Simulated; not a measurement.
# Ga5N2: from a guess to a relaxed structure, part 2 of 3

Aim: relax a trial structure of Ga5N2 and see where it ends.

DFT PBE, scalar-relativistic, plane waves, PAW. Earlier steps stand in the parts before.

**5. Final relaxation**

The end of the coarse run is made exact in the group found at a tolerance of 0.06 Å and reduced to its primitive cell.

input.yaml reads:

```yaml
crystal:
  lattice:
    - [0.0, 4.0602870273, 4.0602870273]
    - [4.0602870273, 0.0, 4.0602870273]
    - [4.0602870273, 4.0602870273, 0.0]
  atoms:
    - { symbol: Ga, position: [0.3873811312, 0.8378566064, 0.3873811312] }
    - { symbol: Ga, position: [0.3873811312, 0.3873811312, 0.3873811312] }
    - { symbol: Ga, position: [0.8378566064, 0.3873811312, 0.3873811312] }
    - { symbol: Ga, position: [0.3873811312, 0.3873811312, 0.8378566064] }
    - { symbol: Ga, position: [0.75, 0.75, 0.75] }
    - { symbol: "N", position: [0.0, 0.0, 0.0], spin: 1.78 }
    - { symbol: "N", position: [0.25, 0.25, 0.25] }
basis:
  ecutwfc: 420
kpoints:
  mp_grid: { grid: [8, 8, 8] }
hamiltonian:
  xc: pbe
scf:
  occupations: { method: gaussian, width: 0.1 }
output:
  forces: true
  stress: true
  eigenvalues: true
  populations: true
magnetization:
  spin_polarized: true
relax:
  adjacent_minimum: "off"
  f_tol: 0.01
  max_steps: 80
  cell: { stress_tol: 0.05 }
```

Started as:

```bash
dft run input.yaml --threads 1 --pin off --max-ram 2560MiB --backend cpu --events-out ev --progress --plain --runs-dir out
```

Standard output:

```text
Warning: RAYON_NUM_THREADS=1 ignored (pool sized by the plan → 1); use --threads N
Engine: dft, aarch64-unknown-linux-gnu
Pseudopotentials: kind: paw
Pseudopotential: Ga, paw, valence charge 13, recommended cutoff 420 eV (normal), Ga.paw
Pseudopotential: N, paw, valence charge 5, recommended cutoff 420 eV (normal), N.paw
Functional definition: PBE
  parameter kappa = 0.804
  parameter beta = 0.06672455060314922
  exchange = pbe_x(kappa = kappa, mu = beta*pi^2/3)
  correlation = pbe_c(beta = beta)
Crystal: 7 atoms, lattice volume = 133.875 Å³
Basis set: ecut = 420 eV, 2685 PW (Γ), exchange–correlation on 80×80×80 points (8 copies of the dense FFT grid, shifted against one another)
Bands: 47, of which v1, the nominal top of the filled ones, is band 38 counted from 1 (37 counted from 0)
Symmetry: 24 space group operations
Space group: F-43m (ITA 216), of the structure as read, at distance tolerance 5.1e-5 Å
Magnetic group: BNS 216.74 (UNI 1576), of the structure as read, at distance tolerance 5.1e-5 Å
k-points: 29 of 512 (time reversal used)
Non-local potential: Ga, projectors of the file, l = 0: 2, l = 1: 2, l = 2: 3, l = 3: 1
Non-local potential: N, projectors of the file, l = 0: 2, l = 1: 2, l = 2: 1
PAW form: soft (Blöchl's): semilocal exchange-correlation on the pseudo side does not see the compensation charge
PAW one-centre angular grid: Ga, 590 points (default); XC on 64 Gauss nodes
PAW one-centre angular grid: N, 110 points (default); XC on 64 Gauss nodes
Starting moments: Σ|m| = 1.78 μB on 1 of 7 sites
Initial wavefunctions: pseudopotential atomic-orbital guess
Functional: x = pbe(κ = 0.804, μ = 0.2195149727645171), c = pbe(β = 0.06672455060314922)
SCF iter   1: F=—  HF=-19679.111011 eV  |F-HF|=—  |Δ(HF+E_count)|=         —  Δρ=3.57e-2 (↑3.57e-2 ↓3.49e-2)  dr2=9.65e0  dr2_m=8.93e-3  M=1.348 μB ∫|m|=2.217 μB  β_m=1.00  ethr=3.10e-3  ⟨swp⟩=5.9  Hψ=9309  notcnv=0
preconditioner: auto → Kerker (q_TF=auto, 2.477 Å⁻¹)  [metal: Δε(μ)=0.022 eV  Ē_g=15.672 eV  σ=0.100 eV  W_gap=0.12  n_scr=26 (ndim 8)  ℏωp=27.8 eV  f_vac=0.000  D(μ)=2.66/eV (n_scr^D=14)]
spin=Collinear: Kerker preconditioning applied to the charge; magnetization (m = ρ↑ − ρ↓) channel mixes plain (no charge-response kernel on spin).
SCF iter   2: F=—  HF=-19677.883346 eV  |F-HF|=—  |Δ(HF+E_count)|=    1.23e0  Δρ=1.88e-2 (↑1.88e-2 ↓1.86e-2)  dr2=2.51e0  dr2_m=7.94e-3  M=1.126 μB ∫|m|=2.359 μB  β_m=0.30  ethr=3.10e-3  ⟨swp⟩=2.0  Hψ=4072  notcnv=0  defer=181
SCF iter   3: F=—  HF=-19677.432605 eV  |F-HF|=—  |Δ(HF+E_count)|=   4.51e-1  Δρ=1.15e-2 (↑1.15e-2 ↓1.08e-2)  dr2=1.04e0  dr2_m=3.17e-3  M=1.072 μB ∫|m|=2.298 μB  β_m=0.30  ethr=3.10e-3  ⟨swp⟩=2.0  Hψ=3204  notcnv=0  defer=180
SCF iter   4: F=—  HF=-19677.142583 eV  |F-HF|=—  |Δ(HF+E_count)|=   2.90e-1  Δρ=4.26e-3 (↑4.26e-3 ↓4.03e-3)  dr2=1.53e-1  dr2_m=1.07e-3  M=1.065 μB ∫|m|=2.282 μB  β_m=0.30  ethr=1.39e-3  ⟨swp⟩=2.5  Hψ=4291  notcnv=0  defer=180
SCF iter   5: F=—  HF=-19677.130488 eV  |F-HF|=—  |Δ(HF+E_count)|=   1.21e-2  Δρ=2.90e-3 (↑2.62e-3 ↓2.90e-3)  dr2=2.97e-2  dr2_m=1.30e-3  M=1.039 μB ∫|m|=2.229 μB  β_m=0.30  ethr=2.04e-4  ⟨swp⟩=2.1  Hψ=3596  notcnv=0  defer=180
SCF iter   6: F=—  HF=-19677.132157 eV  |F-HF|=—  |Δ(HF+E_count)|=   1.67e-3  Δρ=1.98e-3 (↑1.98e-3 ↓1.97e-3)  dr2=1.19e-2  dr2_m=5.88e-4  M=1.038 μB ∫|m|=2.235 μB  β_m=1.00  ethr=3.96e-5  ⟨swp⟩=1.8  Hψ=3023  notcnv=0  defer=178
SCF iter   7: F=—  HF=-19677.134799 eV  |F-HF|=—  |Δ(HF+E_count)|=   2.64e-3  Δρ=5.53e-4 (↑5.53e-4 ↓5.15e-4)  dr2=6.59e-4  dr2_m=8.17e-5  M=1.030 μB ∫|m|=2.221 μB  β_m=0.30  ethr=1.59e-5  ⟨swp⟩=2.0  Hψ=4150  notcnv=0  defer=175
SCF iter   8: F=—  HF=-19677.135119 eV  |F-HF|=—  |Δ(HF+E_count)|=   3.20e-4  Δρ=4.53e-4 (↑4.13e-4 ↓4.53e-4)  dr2=4.40e-4  dr2_m=6.76e-5  M=1.029 μB ∫|m|=2.216 μB  β_m=0.30  ethr=8.79e-7  ⟨swp⟩=1.1  Hψ=2573  notcnv=0  defer=175
Mixer restart at iter 8: flushing history
spin-set hold released at iteration 8 (site moments contracting): the magnetisation degrees of freedom join the quasi-Newton model from the next iteration; the mixer history was flushed
SCF iter   9: F=—  HF=-19677.135310 eV  |F-HF|=—  |Δ(HF+E_count)|=   1.91e-4  Δρ=3.66e-4 (↑3.32e-4 ↓3.66e-4)  dr2=3.08e-4  dr2_m=4.90e-5  M=1.029 μB ∫|m|=2.214 μB  β_m=0.65  ethr=5.87e-7  ⟨swp⟩=1.0  Hψ=2551  notcnv=0  defer=175
SCF iter  10: F=—  HF=-19677.135564 eV  |F-HF|=—  |Δ(HF+E_count)|=   2.54e-4  Δρ=9.78e-5 (↑9.78e-5 ↓7.81e-5)  dr2=2.89e-5  dr2_m=5.79e-6  M=1.028 μB ∫|m|=2.205 μB  β_m=0.82  ethr=4.11e-7  ⟨swp⟩=2.5  Hψ=4049  notcnv=0  defer=175
SCF iter  11: F=—  HF=-19677.135546 eV  |F-HF|=—  |Δ(HF+E_count)|=   1.84e-5  Δρ=6.38e-5 (↑2.86e-5 ↓6.38e-5)  dr2=2.31e-5  dr2_m=6.08e-7  M=1.028 μB ∫|m|=2.201 μB  β_m=0.77  ethr=3.85e-8  ⟨swp⟩=2.0  Hψ=4819  notcnv=0  defer=175
SCF iter  12: F=—  HF=-19677.135544 eV  |F-HF|=—  |Δ(HF+E_count)|=   1.81e-6  Δρ=2.82e-5 (↑2.82e-5 ↓1.98e-5)  dr2=3.12e-6  dr2_m=3.97e-8  M=1.028 μB ∫|m|=2.201 μB  β_m=0.81  ethr=3.08e-8  ⟨swp⟩=2.0  Hψ=3053  notcnv=0  defer=175
SCF iter  13: F=—  HF=-19677.135544 eV  |F-HF|=—  |Δ(HF+E_count)|=   1.79e-7  Δρ=1.20e-5 (↑9.47e-6 ↓1.20e-5)  dr2=1.09e-6  dr2_m=6.43e-9  M=1.028 μB ∫|m|=2.201 μB  β_m=0.76  ethr=4.15e-9  ⟨swp⟩=2.0  Hψ=3221  notcnv=0  defer=175
SCF iter  14: F=—  HF=-19677.135544 eV  |F-HF|=—  |Δ(HF+E_count)|=   1.06e-7  Δρ=3.89e-6 (↑3.89e-6 ↓3.71e-6)  dr2=1.65e-7  dr2_m=2.12e-10  M=1.028 μB ∫|m|=2.201 μB  β_m=0.81  ethr=1.46e-9  ⟨swp⟩=2.2  Hψ=3903  notcnv=0  defer=175
SCF iter  15: F=-19677.135544 eV  HF=-19677.135544 eV  |F-HF|=1.86e-8  |Δ(HF+E_count)|=   1.97e-9  Δρ=1.99e-6 (↑1.99e-6 ↓1.52e-6)  dr2=3.16e-8  dr2_m=8.42e-10  M=1.028 μB ∫|m|=2.201 μB  ethr=1.33e-10  ⟨swp⟩=9.9  Hψ=10485  notcnv=0
SCF 1 converged in 15 iterations: F = -19677.135544 eV  dr2 = 3.16e-8
relax step   1: F+E_penalty+E_count = -19677.13554357 eV  Δ(F+E_penalty+E_count) = +0.000e0 eV  max|allowed force component| = 3.420e-2 eV/Å  Δτ_max = 0.0000 Å  P = -0.019 GPa  Ω = 133.875 Å³  (15 SCF iters, dr2 threshold 1.00e-7 eV, accepted)
Crystal: 7 atoms, lattice volume = 133.937 Å³
Initial density: handed on by an earlier stage of this run
Starting moments: Σ|m| = 1.78 μB on 1 of 7 sites; this step starts from the density that it was given
Initial wavefunctions: those handed on with the density
iter 1 solved again at ethr=8.64e-8 eV; its pass at ethr=3.10e-3 eV (dr2=6.48e-5 eV) is discarded
SCF iter   1: F=—  HF=-19677.135703 eV  |F-HF|=—  |Δ(HF+E_count)|=         —  Δρ=1.41e-4 (↑1.40e-4 ↓1.41e-4)  dr2=7.00e-5  dr2_m=4.45e-8  M=1.028 μB ∫|m|=2.200 μB  β_m=0.30  ethr=8.64e-8  ⟨swp⟩=1.6  Hψ=9339  notcnv=0
preconditioner: auto → Kerker (q_TF=auto, 2.477 Å⁻¹)  [metal: Δε(μ)=0.046 eV  Ē_g=14.910 eV  σ=0.100 eV  W_gap=0.25  n_scr=26 (ndim 8)  ℏωp=27.8 eV  f_vac=0.000  D(μ)=1.94/eV (n_scr^D=14)]
spin=Collinear: Kerker preconditioning applied to the charge; magnetization (m = ρ↑ − ρ↓) channel mixes plain (no charge-response kernel on spin).
SCF iter   2: F=—  HF=-19677.135693 eV  |F-HF|=—  |Δ(HF+E_count)|=   9.54e-6  Δρ=8.87e-5 (↑8.86e-5 ↓8.87e-5)  dr2=2.25e-5  dr2_m=1.13e-8  M=1.028 μB ∫|m|=2.201 μB  β_m=0.47  ethr=8.64e-8  ⟨swp⟩=1.3  Hψ=2770  notcnv=0
SCF iter   3: F=—  HF=-19677.135689 eV  |F-HF|=—  |Δ(HF+E_count)|=   3.84e-6  Δρ=2.76e-5 (↑2.76e-5 ↓2.75e-5)  dr2=3.69e-6  dr2_m=1.87e-9  M=1.028 μB ∫|m|=2.201 μB  β_m=0.56  ethr=3.00e-8  ⟨swp⟩=3.0  Hψ=4995  notcnv=0
SCF iter   4: F=—  HF=-19677.135689 eV  |F-HF|=—  |Δ(HF+E_count)|=   1.87e-7  Δρ=1.29e-5 (↑1.07e-5 ↓1.29e-5)  dr2=8.22e-7  dr2_m=6.68e-9  M=1.028 μB ∫|m|=2.201 μB  β_m=0.56  ethr=4.91e-9  ⟨swp⟩=2.8  Hψ=4911  notcnv=0
SCF iter   5: F=—  HF=-19677.135689 eV  |F-HF|=—  |Δ(HF+E_count)|=   2.96e-8  Δρ=5.16e-6 (↑5.16e-6 ↓4.63e-6)  dr2=1.88e-7  dr2_m=2.25e-9  M=1.028 μB ∫|m|=2.201 μB  β_m=0.78  ethr=1.10e-9  ⟨swp⟩=2.0  Hψ=3420  notcnv=0
SCF iter   6: F=-19677.135689 eV  HF=-19677.135689 eV  |F-HF|=2.05e-8  |Δ(HF+E_count)|=   1.63e-8  Δρ=1.94e-6 (↑1.53e-6 ↓1.94e-6)  dr2=1.79e-8  dr2_m=7.96e-10  M=1.028 μB ∫|m|=2.201 μB  ethr=9.75e-11  ⟨swp⟩=3.9  Hψ=7834  notcnv=0
SCF 2 converged in 6 iterations: F = -19677.135689 eV  dr2 = 1.79e-8
relax step   2: F+E_penalty+E_count = -19677.13568918 eV  Δ(F+E_penalty+E_count) = -1.456e-4 eV  max|allowed force component| = 8.812e-3 eV/Å  Δτ_max = 0.0015 Å  P = -0.022 GPa  Ω = 133.937 Å³  energy of the carried Pulay correction = -6.580e-5 eV  (6 SCF iters, dr2 threshold 7.31e-8 eV, accepted)
Initial wavefunctions: pseudopotential atomic-orbital guess (no wavefunctions were taken with the density)
iter 1 solved again at ethr=8.47e-8 eV; its pass at ethr=3.10e-3 eV (dr2=6.36e-5 eV) is discarded
SCF iter   1: F=—  HF=-19677.135777 eV  |F-HF|=—  |Δ(HF+E_count)|=         —  Δρ=1.87e-6 (↑1.87e-6 ↓1.80e-6)  dr2=1.60e-8  dr2_m=9.65e-10  M=1.028 μB ∫|m|=2.201 μB  β_m=0.30  ethr=8.47e-8  ⟨swp⟩=3.0  Hψ=15843  notcnv=0
eigensolver tolerance schedule: the retry pair's looser diagonalisation over-reported the residual by 3959.59 of it (diagonalisation noise at 0.12 of the residual, at the tolerance the schedule requests for it); recorded, not acted on — ethr = c·dr2/N_el stays at c = 1.0e-1
spin=Collinear: Kerker preconditioning applied to the charge; magnetization (m = ρ↑ − ρ↓) channel mixes plain (no charge-response kernel on spin).
SCF iter   2: F=—  HF=-19677.135780 eV  |F-HF|=—  |Δ(HF+E_count)|=   2.70e-6  Δρ=1.37e-6 (↑1.28e-6 ↓1.37e-6)  dr2=9.13e-9  dr2_m=8.77e-10  M=1.028 μB ∫|m|=2.201 μB  β_m=0.41  ethr=2.14e-11  ⟨swp⟩=2.3  Hψ=4939  notcnv=0
SCF iter   3: F=—  HF=-19677.135780 eV  |F-HF|=—  |Δ(HF+E_count)|=   1.43e-9  Δρ=9.32e-7 (↑9.32e-7 ↓8.74e-7)  dr2=4.25e-9  dr2_m=4.48e-10  M=1.028 μB ∫|m|=2.201 μB  β_m=0.71  ethr=1.22e-11  ⟨swp⟩=3.0  Hψ=5278  notcnv=0
SCF iter   4: F=—  HF=-19677.135780 eV  |F-HF|=—  |Δ(HF+E_count)|=   1.34e-9  Δρ=7.91e-7 (↑3.19e-7 ↓7.91e-7)  dr2=2.51e-9  dr2_m=9.59e-11  M=1.028 μB ∫|m|=2.201 μB  β_m=0.61  ethr=5.66e-12  ⟨swp⟩=2.3  Hψ=3906  notcnv=0
SCF iter   5: F=—  HF=-19677.135780 eV  |F-HF|=—  |Δ(HF+E_count)|=  2.07e-10  Δρ=2.32e-7 (↑2.32e-7 ↓1.42e-7)  dr2=1.13e-10  dr2_m=1.53e-11  M=1.028 μB ∫|m|=2.201 μB  β_m=0.74  ethr=3.35e-12  ⟨swp⟩=2.0  Hψ=3296  notcnv=0
SCF iter   6: F=-19677.135780 eV  HF=-19677.135780 eV  |F-HF|=4.37e-11  |Δ(HF+E_count)|=  6.55e-11  Δρ=1.15e-7 (↑7.99e-8 ↓1.15e-7)  dr2=5.58e-11  dr2_m=2.76e-12  M=1.028 μB ∫|m|=2.201 μB  ethr=1.00e-12  ⟨swp⟩=4.0  Hψ=8072  notcnv=0
SCF 3 converged in 6 iterations: F = -19677.135780 eV  dr2 = 5.58e-11
relax step   3: F+E_penalty+E_count = -19677.13577985 eV  Δ(F+E_penalty+E_count) = -9.067e-5 eV  max|allowed force component| = 8.816e-3 eV/Å  Δτ_max = 0.0000 Å  P = -0.022 GPa  Ω = 133.937 Å³  stress off target by 2.16e-2 GPa  SCF on the basis re-selected at this cell (its energy is not comparable with the rows above)  (6 SCF iters)
basis re-selected at this cell: Δ(F+E_penalty+E_count) = -9.067e-5 eV, ΔP = +0.001 GPa vs the last step (what re-selecting the basis moved, of the pressure what is left beyond the Pulay correction that the steps carried, after the strain that the cell walked since its last selection, with what the two solves' SCF thresholds leave and, on support functions, any second-order correction that the steps lacked; it is no measure of the basis error at this ecutwfc). This SCF's stress stands 2.16e-2 GPa from its target on what of the cell is left free (relax.cell.stress_tol is 5.00e-2 GPa) and its largest allowed force component is 8.82e-3 eV/Å (relax.f_tol is 1.00e-2 eV/Å): within both
SCF converged after 6 iterations
Magnetization: 1.0283 μB (38.0142 up, 36.9858 down)
Absolute magnetization: 2.2052 μB (∫|ρ↑−ρ↓|, with the PAW one-centre terms)
Spin contamination: 0.3958 ħ² per cell (⟨S²⟩ above its minimum at these occupations)
Per-site moments (μB) at R_I (Å): [(-0.007543699446994513, 0.7965882930402584), (-0.0075436994469944875, 0.7965882930402576), (-0.007543699446994571, 0.7965882930402584), (-0.007543699446994525, 0.7965882930402584), (-0.10995840068811717, 1.378326102034224), (1.5848334256274674, 1.4030963021551364), (-0.01711049570948766, 0.7965882930402576)]
Free energy (F): -19677.135780 eV
Harris-Foulkes:  -19677.135780 eV  (|F-HF|=4.37e-11)
Internal energy: -19677.126083 eV  (E = F + TS)
E sigma→0 (E₀):  -19677.130931 eV
Entropy (-TS):   -0.009697 eV (-1.385 meV/atom)
Fermi energy:    7.046067 eV
--- Per-component energies (eV) ---
  E_band       = -372.907976
  E_kinetic    = 820.163412
  E_local      = -10910.457169  (includes V_loc(G=0)·N_el)
  E_nonlocal   = 2209.885829
  E_hartree    = 5007.574076
  E_xc         = -460.367542
  E_vxc        = -434.370595  (∫ρ·V_xc dr)
  E_paw        = -10185.753960  (= ΣΔE_a)
  E_vpaw       = -2073.277226  (= ΣTr[D̂ρ^β])
  E_aug_tail   = -0.000309  (compensation charges beyond the density's cutoff)
  E_ewald      = -6158.170419
  E_smearing   = -0.009697  (= −TS)
  E_closure    = 0.000000  (closes the sum)
  Σ components = -19677.135780   (vs F -19677.135780, Δ=0.00e0)
--- Forces (eV/Å), atoms counted from 1 ---
  atom   1  Ga     0.00881633    -0.00881633     0.00881633
  atom   2  Ga    -0.00881633    -0.00881633    -0.00881633
  atom   3  Ga    -0.00881633     0.00881633     0.00881633
  atom   4  Ga     0.00881633     0.00881633    -0.00881633
  atom   5  Ga     0.00000000    -0.00000000    -0.00000000
  atom   6  N      0.00000000     0.00000000     0.00000000
  atom   7  N     -0.00000000    -0.00000000    -0.00000000
  max |Σ_I F_I| component: 5.63e-16 eV/Å
--- Stress (GPa, compression-positive) ---
       -0.021556      -0.000000      -0.000000
       -0.000000      -0.021556      -0.000000
       -0.000000       0.000000      -0.021556
  P = ⅓ Tr σ = -0.0216 GPa (-0.216 kbar)
--- Band table (eV; the first three rows and the last of 58) ---
  k-point 0 ↑: bands = ["-10.3080", "-8.4136", "-8.4136", "-8.4136", "-8.3301", "-8.3301", "-8.2276", "-8.2276", "-8.2276", "-8.0895", "-8.0895", "-8.0895", "-8.0614", "-8.0614", "-8.0434", "-8.0434", "-8.0434", "-7.9004", "-7.9004", "-7.8911", "-7.8911", "-7.8911", "-7.8750", "-7.8750", "-7.8750", "-7.2099", "-5.9796", "-1.9721", "0.8745", "0.8745", "0.8745", "3.0397", "3.8311", "3.8311", "3.8311", "5.5235", "5.5235", "5.5235", "7.5063", "7.5063", "8.0302", "8.0302", "8.0302", "9.8072", "13.0544", "13.0544", "13.0544"]
  k-point 1 ↑: bands = ["-10.2907", "-8.4140", "-8.4042", "-8.4042", "-8.3255", "-8.3255", "-8.2285", "-8.2253", "-8.2253", "-8.0923", "-8.0923", "-8.0896", "-8.0877", "-8.0647", "-8.0647", "-8.0442", "-8.0442", "-7.9018", "-7.9018", "-7.8928", "-7.8912", "-7.8912", "-7.8840", "-7.8840", "-7.8750", "-7.1711", "-5.9839", "-2.0008", "0.8371", "0.8371", "0.8723", "2.7118", "3.9106", "3.9106", "4.1758", "5.3861", "5.3861", "5.7155", "7.6076", "7.6076", "7.7411", "8.2642", "8.2642", "10.3628", "12.7071", "13.0428", "13.0428"]
  k-point 2 ↑: bands = ["-10.2472", "-8.4164", "-8.3828", "-8.3828", "-8.3096", "-8.3096", "-8.2328", "-8.2187", "-8.2187", "-8.1856", "-8.1007", "-8.1007", "-8.0897", "-8.0729", "-8.0729", "-8.0482", "-8.0482", "-7.9199", "-7.9199", "-7.8943", "-7.8943", "-7.8943", "-7.8890", "-7.8890", "-7.8750", "-7.0851", "-5.9958", "-2.0755", "0.7549", "0.7549", "0.8435", "2.3883", "4.0462", "4.0462", "4.6447", "5.2129", "5.2129", "5.7038", "7.7682", "7.7682", "7.9720", "8.8572", "8.8572", "11.3505", "11.9028", "12.8127", "12.8127"]
  k-point 28 ↓: bands = ["-10.1541", "-8.5347", "-8.3379", "-8.3131", "-8.2780", "-8.2742", "-8.2544", "-8.2347", "-8.2197", "-8.2111", "-8.1537", "-8.1403", "-8.1237", "-8.1171", "-8.1074", "-8.0763", "-8.0578", "-7.9716", "-7.9517", "-7.9457", "-7.9153", "-7.9100", "-7.9023", "-7.9013", "-7.9006", "-6.9193", "-3.7554", "-2.1449", "-0.2752", "0.2804", "1.7760", "2.0022", "2.8286", "5.1134", "6.3052", "6.3785", "7.4076", "7.5758", "7.5786", "7.7360", "9.3050", "9.9669", "10.0849", "10.6157", "10.9548", "11.6110", "12.4104"]
--- Relaxed structure (2 steps of the walk, 2 accepted, 1 SCFs on fresh bases) ---
  F+E_penalty+E_count = -19677.13577985 eV   max|allowed force component| = 8.816e-3 eV/Å   (the final SCF, on the basis selected at the relaxed cell)
  cell:  # Å, volume = 133.9369 Å³
    - [5.6049092361851485e-34, 4.060910293927501, 4.060910293927501]
    - [4.060910293927501, 1.0955049870725517e-33, 4.060910293927501]
    - [4.060910293927501, 4.060910293927501, 1.2993198683883754e-33]
  atoms:
    - { symbol: Ga, position: [0.38727642091622905, 0.8381707372513124, 0.38727642091622905] }
    - { symbol: Ga, position: [0.38727642091622905, 0.38727642091622905, 0.38727642091622905] }
    - { symbol: Ga, position: [0.8381707372513124, 0.38727642091622905, 0.38727642091622905] }
    - { symbol: Ga, position: [0.38727642091622905, 0.38727642091622905, 0.8381707372513124] }
    - { symbol: Ga, position: [0.75, 0.75, 0.75] }
    - { symbol: N, position: [1.716595664782604e-20, -1.9073285164263378e-21, -1.3351299614976053e-20] }
    - { symbol: N, position: [0.25, 0.25, 0.25] }
--- Löwdin populations: 7 sites ---
  site symbol       q [e]    m [muB]
     0     Ga     12.6986    -0.1023
     1     Ga     12.6986    -0.1023
     2     Ga     12.6986    -0.1023
     3     Ga     12.6986    -0.1023
     4     Ga     12.8948    -0.2191
     5      N      5.4367     1.6907
     6      N      5.6912    -0.0252
  spilling = 0.002437 (of n_electrons = 75.000000)
```

It took 3.6 min on 1 thread of Arm Neoverse N1, shared host; peak memory 0.53 GiB.

The steps of the relaxation:

```csv
step,energy from step 1 (eV/cell),largest force component (eV/Å),pressure (GPa),volume (Å³)
1,0.0000,0.0342,-0.02,133.88
2,-0.0001,0.0088,-0.02,133.94
3,-0.0002,0.0088,-0.02,133.94
```

Step 1 is the start. Step 3 repeats the geometry before it on a plane-wave basis chosen anew for that cell, so its energy need not be comparable with the rows above.

Lengths and angles in the start's conventional setting:

|  | before | after | change |
| --- | --- | --- | --- |
| a (Å) | 8.121 | 8.122 | 0.0 % |
| b (Å) | 8.121 | 8.122 | 0.0 % |
| c (Å) | 8.121 | 8.122 | 0.0 % |
| volume (Å³/atom) | 19.13 | 19.13 | 0.0 % |
| shortest distance (Å) | 1.932 | 1.931 | -0.1 % |
| space group (0.01 Å) | F-43m | F-43m | same |

The run keeps the 24 symmetry operations of the start, so it could not have lowered the symmetry.

Site by site:

```csv
atom,moment in the atom's sphere (μB),Löwdin electrons
Ga1,-0.01,12.70
Ga2,-0.01,12.70
Ga3,-0.01,12.70
Ga4,-0.01,12.70
Ga5,-0.11,12.89
N6,1.58,5.44
N7,-0.02,5.69
```

The Löwdin counts miss 0.18 of the 75 electrons, which the atomic orbitals do not span, so they are no charges.

(Part 2 of 3 ends here.)
